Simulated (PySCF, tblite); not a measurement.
# C₆H₉Al: geometry, infrared bands and NMR shifts

What infrared bands and NMR shifts should C₆H₉Al (`C#CCC/C=[CH]/[AlH2]`) show?

The runs use tblite 0.8.0 and PySCF 2.14.0, with density-fitted response routines of our own; the level of theory stands in each step. All values are computed, except where a source is named. Atoms count from 0, in the outputs and in this text.

## Step 1: Starting geometry

16 atoms, charge 0, multiplicity 1; geometry from: force field or distance geometry start.

Bonds of the start (Å): C0–C1 1.19, C1–C2 1.46, C2–C3 1.51, C3–C4 1.49, C4–C5 1.31, C5–Al6 1.99, C0–H7 1.06, C2–H8 1.11, C2–H9 1.10, C3–H10 1.12, C3–H11 1.10, C4–H12 1.09, C5–H13 1.08, Al6–H14 1.62, Al6–H15 1.61.

## Step 2: Optimising the geometry with GFN2-xTB

Job settings and geometry (Å):

```
{"job": {"kind": "relax", "xc": "GFN2-xTB", "basis": "xTB"}, "charge": 0, "multiplicity": 1}
C     -3.967300     0.389900     0.227700
C     -2.784000     0.533800     0.308800
C     -1.333800     0.689400     0.405500
C     -0.569500    -0.479800    -0.176600
C      0.871200    -0.154400     0.005700
C      1.715600    -0.872500     0.696200
Al     3.593400    -0.206800     0.761600
H     -5.021700     0.287000     0.153100
H     -1.067700     1.583300    -0.197900
H     -0.989500     0.886800     1.436600
H     -0.767500    -1.399900     0.433700
H     -0.865600    -0.594000    -1.228600
H      1.208900     0.756900    -0.497500
H      1.416700    -1.775000     1.207200
H      3.860000     1.359600     1.090300
H      4.693200    -0.995200    -0.102300
```

Command:

```sh
OMP_NUM_THREADS=1 python probes_run.py task.json out
```

The driver reads the jobs from task.json and runs them one after another.

The log of the run:

```text
step      E/eV     max force
  0    -499.85490    2.691
  1    -499.95556    1.952
  2    -500.00990    2.526
  3    -500.08311    1.168
  4    -500.12253    0.431
  5    -500.14509    0.310
  6    -500.15274    0.253
  7    -500.16182    0.198
  8    -500.16614    0.209
  9    -500.17110    0.215
 10    -500.17451    0.201
 11    -500.17757    0.132
 12    -500.18082    0.158
 13    -500.18485    0.169
 14    -500.18851    0.166
 15    -500.19073    0.098
 16    -500.19180    0.069
 17    -500.19255    0.066
 18    -500.19348    0.101
 19    -500.19462    0.097
 20    -500.19572    0.089
 21    -500.19663    0.086
 22    -500.19746    0.091
 23    -500.19838    0.089
 24    -500.19953    0.092
 25    -500.20079    0.118
 26    -500.20199    0.097
 27    -500.20310    0.091
 28    -500.20421    0.096
 29    -500.20550    0.100
 30    -500.20720    0.119
 31    -500.20957    0.148
 32    -500.21263    0.160
 33    -500.21590    0.186
 34    -500.21888    0.185
 35    -500.22124    0.136
 36    -500.22317    0.125
 37    -500.22523    0.115
 38    -500.22757    0.133
 39    -500.22994    0.147
 40    -500.23212    0.226
 41    -500.23433    0.157
 42    -500.23655    0.107
 43    -500.23774    0.086
 44    -500.23904    0.126
 45    -500.24072    0.164
 46    -500.24315    0.154
 47    -500.24580    0.132
 48    -500.24804    0.119
 49    -500.24990    0.150
 50    -500.25033    0.140
 51    -500.25334    0.141
 52    -500.25496    0.090
 53    -500.25646    0.057
 54    -500.25703    0.058
 55    -500.25803    0.069
 56    -500.25902    0.073
 57    -500.26009    0.097
 58    -500.26077    0.102
 59    -500.26201    0.101
 60    -500.26359    0.102
 61    -500.26500    0.096
 62    -500.26567    0.060
 63    -500.26599    0.049
 64    -500.26623    0.043
 65    -500.26655    0.053
 66    -500.26686    0.050
 67    -500.26706    0.034
 68    -500.26718    0.023
 69    -500.26728    0.024
 70    -500.26738    0.027
 71    -500.26746    0.028
 72    -500.26753    0.031
 73    -500.26760    0.025
 74    -500.26767    0.022
 75    -500.26775    0.027
 76    -500.26784    0.025
 77    -500.26795    0.027
 78    -500.26813    0.044
 79    -500.26845    0.071
 80    -500.26892    0.084
 81    -500.26940    0.062
 82    -500.26973    0.039
 83    -500.26995    0.039
 84    -500.27023    0.045
 85    -500.27068    0.072
 86    -500.27124    0.077
 87    -500.27170    0.042
 88    -500.27193    0.039
 89    -500.27206    0.036
 90    -500.27218    0.030
 91    -500.27235    0.018
 92    -500.27243    0.017
 93    -500.27251    0.017
 94    -500.27255    0.016
 95    -500.27260    0.020
 96    -500.27265    0.021
 97    -500.27271    0.014
 98    -500.27276    0.016
 99    -500.27281    0.017
100    -500.27286    0.019
101    -500.27296    0.028
102    -500.27313    0.029
103    -500.27337    0.036
104    -500.27360    0.040
105    -500.27377    0.074
106    -500.27381    0.158
107    -500.27398    0.033
108    -500.27409    0.061
109    -500.27423    0.090
110    -500.27434    0.049
111    -500.27438    0.019
112    -500.27441    0.024
113    -500.27444    0.028
114    -500.27446    0.017
115    -500.27449    0.009
```

Relaxation path: (not every step is listed)

```csv
step,energy from step 0 (eV),largest force (eV/Å)
0,0.0000,2.6910
1,-0.1007,1.9520
2,-0.1550,2.5256
3,-0.2282,1.1683
4,-0.2676,0.4305
5,-0.2902,0.3104
6,-0.2978,0.2535
7,-0.3069,0.1983
8,-0.3112,0.2091
18,-0.3386,0.1012
28,-0.3493,0.0961
38,-0.3727,0.1327
48,-0.3931,0.1191
58,-0.4059,0.1023
68,-0.4123,0.0234
78,-0.4132,0.0438
88,-0.4170,0.0386
98,-0.4179,0.0158
108,-0.4192,0.0613
110,-0.4194,0.0487
111,-0.4195,0.0193
112,-0.4195,0.0241
113,-0.4195,0.0277
114,-0.4196,0.0170
115,-0.4196,0.0093
```

Close pairs (by a distance rule), those that changed most:

```csv
bond,before (Å),after (Å),change (Å)
Al6–H14,1.623,1.554,-0.069
Al6–H15,1.605,1.552,-0.054
C4–C5,1.306,1.340,+0.034
C3–H10,1.122,1.093,-0.029
C2–C3,1.513,1.538,+0.025
C5–Al6,1.993,1.972,-0.021
C2–H8,1.111,1.094,-0.017
C1–C2,1.462,1.448,-0.014
```

The end geometry stands in the next job.

## Step 3: Harmonic vibrations with GFN2-xTB

Job settings and geometry (Å):

```
{"job": {"kind": "ir", "xc": "GFN2-xTB", "basis": "xTB"}, "charge": 0, "multiplicity": 1}
C     -3.961848     0.365593     0.219894
C     -2.789356     0.552903     0.367990
C     -1.363280     0.741668     0.531966
C     -0.571604    -0.383931    -0.155940
C      0.899364    -0.166795    -0.000431
C      1.780314    -1.005213     0.561415
Al     3.591199    -0.223577     0.552389
H     -4.993489     0.217441     0.102147
H     -1.077240     1.708014     0.106002
H     -1.124449     0.755794     1.599879
H     -0.860642    -1.347589     0.270504
H     -0.829224    -0.391799    -1.219889
H      1.259339     0.791946    -0.380100
H      1.398916    -1.955942     0.935925
H      3.721932     1.212882    -0.024936
H      4.912469    -0.862450     1.056744
```

The log of the run:

```text
mode    cm-1     km/mol
  1      46.8      0.50
  2      62.1      0.22
  3      76.1      0.82
  4     123.6      0.04
  5     133.3      0.23
  6     167.4      0.15
  7     298.5      0.15
  8     329.4      0.57
  9     347.8      3.81
 10     451.9     49.52
 11     475.4     35.83
 12     620.2    115.33
 13     642.4     29.05
 14     663.1     25.59
 15     671.9     20.10
 16     699.8     24.06
 17     788.9    436.62
 18     804.4     88.37
 19     986.9      4.75
 20     996.7      1.69
 21    1032.7     13.55
 22    1043.0      8.34
 23    1072.7      1.74
 24    1106.3      3.27
 25    1189.1      4.37
 26    1235.8      1.41
 27    1256.8      1.03
 28    1289.6      0.87
 29    1330.4      0.41
 30    1451.4      1.48
 31    1471.9      1.30
 32    1611.5     70.24
 33    1738.3    279.76
 34    1768.3    436.89
 35    2296.2     20.15
 36    2918.9     41.27
 37    2938.8      2.45
 38    2947.6     22.19
 39    2949.9     54.51
 40    2958.2     32.09
 41    2981.4     52.11
 42    3398.4      3.06
```

The strongest bands and the atoms that carry them (share of the mass-weighted mode):

```csv
cm⁻¹,km/mol,atoms
620,115.3,"H15 35 %, H14 33 %, Al6 12 %"
789,436.6,"H14 39 %, H15 33 %"
804,88.4,"H8 17 %, H9 17 %, H11 15 %, H10 14 %"
1612,70.2,"C4 57 %, C5 38 %"
1738,279.8,H14 96 %
1768,436.9,H15 96 %
2950,54.5,"H11 55 %, H8 31 %"
2981,52.1,H10 88 %
```

## Step 4: Nuclear shieldings: PBE0/pcSseg-1

The job, as its differences from that of step 3:

```diff
@@ -1,2 +1,2 @@
-{"job": {"kind": "ir", "xc": "GFN2-xTB", "basis": "xTB"}, "charge": 0, "multiplicity": 1}
+{"job": {"kind": "nmr", "xc": "PBE0", "basis": "pcSseg-1"}, "charge": 0, "multiplicity": 1}
 C     -3.961848     0.365593     0.219894
```

Level: GIAO PBE0/pcSseg-1 NMR shielding, non-relativistic, gas phase.

The log of the run:

```text
coarse grid: 13720 points
cycle   1  E = -475.8240832790  dE =  6.342e-01  |g| = 4.573e-01  |ddm| = 3.793e+00
cycle   2  E = -475.8229196534  dE =  1.164e-03  |g| = 4.624e-01  |ddm| = 1.039e+00
cycle   3  E = -475.8799143519  dE = -5.699e-02  |g| = 8.802e-02  |ddm| = 5.135e-01
cycle   4  E = -475.8815653561  dE = -1.651e-03  |g| = 4.357e-02  |ddm| = 1.117e-01
cycle   5  E = -475.8820081263  dE = -4.428e-04  |g| = 1.535e-02  |ddm| = 4.368e-02
cycle   6  E = -475.8820653170  dE = -5.719e-05  |g| = 4.436e-03  |ddm| = 1.477e-02
cycle   7  E = -475.8820695479  dE = -4.231e-06  |g| = 1.771e-03  |ddm| = 4.126e-03
final grid: 127488 points
cycle   8  E = -475.9256715741  dE = -2.588e-05  |g| = 7.624e-03  |ddm| = 3.802e-02
cycle   9  E = -475.9256623676  dE =  9.207e-06  |g| = 9.635e-03  |ddm| = 1.609e-02
cycle  10  E = -475.9256869798  dE = -2.461e-05  |g| = 1.469e-03  |ddm| = 9.254e-03
cycle  11  E = -475.9256875230  dE = -5.432e-07  |g| = 2.471e-04  |ddm| = 1.401e-03
cycle  12  E = -475.9256875368  dE = -1.383e-08  |g| = 8.554e-05  |ddm| = 2.817e-04
cycle  13  E = -475.9256875384  dE = -1.622e-09  |g| = 3.750e-05  |ddm| = 9.843e-05
cycle  14  E = -475.9256875387  dE = -2.983e-10  |g| = 1.311e-05  |ddm| = 3.268e-05
converged SCF energy = -475.9256875387

GIAO shielding tensors (ppm)
atom      isotropic    diamagn.    paramagn.     s11        s22        s33       span
  0 C      111.657     256.535    -144.878     39.892     41.215    253.866    213.974
  1 C       98.735     257.288    -158.553     -3.344      3.217    296.333    299.677
  2 C      165.034     249.157     -84.122    150.955    163.531    180.618     29.663
  3 C      141.290     247.718    -106.427    122.421    135.128    166.321     43.900
  4 C       10.233     259.119    -248.885   -122.742     13.024    140.418    263.159
  5 C       38.509     252.321    -213.812    -73.035     19.989    168.572    241.607
  6 Al     293.078     793.779    -500.701    237.711    280.427    361.096    123.385
  7 H       30.303      33.533      -3.229     25.087     25.225     40.598     15.511
  8 H       29.264      28.600       0.664     24.117     29.112     34.562     10.446
  9 H       29.515      28.047       1.468     24.837     29.475     34.233      9.395
 10 H       29.260      32.142      -2.882     25.717     29.437     32.626      6.909
 11 H       28.929      30.980      -2.051     25.732     28.657     32.397      6.665
 12 H       24.702      33.984      -9.282     21.257     23.128     29.720      8.463
 13 H       24.726      31.437      -6.711     20.523     25.587     28.069      7.546
 14 H       26.543      28.510      -1.967     24.470     25.912     29.246      4.776
 15 H       26.236      27.833      -1.597     24.044     24.106     30.560      6.516
```

It took 19 s on 1 thread of Arm Neoverse V2, shared host; peak memory 0.76 GiB.

The references, computed at this level on geometries of the same kind, shield at (ppm): 1H TMS 31.72, 13C TMS 186.9, 27Al AlH4- 490.0. Their shielding less the atom's gives the shift. The references are single molecules in the gas phase. Shifts against hydride references such as AlH4− lie on their own scale. Atoms listed in one row are averaged.

```csv
atoms,environment,σ (ppm),δ (ppm)
C4,alkene CH,10.2,176.7
C5,alkene CH,38.5,148.4
C1,alkyne carbon,98.7,88.2
C0,terminal alkyne carbon,111.7,75.3
C3,allylic sp3 CH2,141.3,45.6
C2,propargylic sp3 CH2,165.0,21.9
H12,hydrogen on an alkene CH,24.70,7.02
H13,hydrogen on an alkene CH,24.73,6.99
"H14, H15",hydrogen on an aluminium bonded to C,26.39,5.33
"H10, H11",hydrogen on an allylic sp3 CH2,29.09,2.62
"H8, H9",hydrogen on a propargylic sp3 CH2,29.39,2.33
H7,hydrogen on a terminal alkyne carbon,30.30,1.41
Al6,"aluminium bonded to C, 2 H",293.1,196.9
```

The run also stored atomic charges by several schemes (e):

```csv
atoms,Mulliken,IAO,Hirshfeld,ESP fit
C0,-0.38,-0.26,-0.13,-0.53
C1,0.16,-0.02,-0.04,0.05
C2,-0.16,-0.27,-0.05,-0.08
C3,-0.16,-0.25,-0.06,0.12
C4,-0.19,-0.09,-0.03,-0.03
C5,-0.43,-0.50,-0.21,-0.68
Al6,0.79,0.73,0.50,0.96
```

Mayer bond orders: C0–C1 2.53, C1–C2 1.13, C2–C3 1.02, C3–C4 1.04, C4–C5 1.81, C5–Al6 0.88.

## Step 5: Results

| quantity | value |
| --- | --- |
| strongest single infrared mode (GFN2-xTB) | 1768 cm⁻¹, 437 km/mol |
| zero-point energy (GFN2-xTB) | 73.4 kcal/mol |
| 13C shifts against TMS (PBE0/pcSseg-1) | 176.7, 148.4, 88.2, 75.3, 45.6, 21.9 ppm |
| 1H shifts against TMS (PBE0/pcSseg-1, means over atoms taken as alike) | 7.02, 6.99, 5.33, 2.62, 2.33, 1.41 ppm |
| 27Al shifts against AlH4- (PBE0/pcSseg-1) | 196.9 ppm |

In words: Relaxing lowered the energy by 0.420 eV in 115 steps; the close pair that moved most is Al6–H14, from 1.623 to 1.554 Å. No mode is imaginary among the 42: a minimum at this level. The strongest single mode, at 1768 cm⁻¹, moves mainly H15. GFN2-xTB is a fitted tight-binding method: band positions and strengths are rough. Its intensities can rank the bands wrongly. At PBE0/pcSseg-1: The widest tensor belongs to C1: span 300 ppm, with a paramagnetic part of -159 ppm.
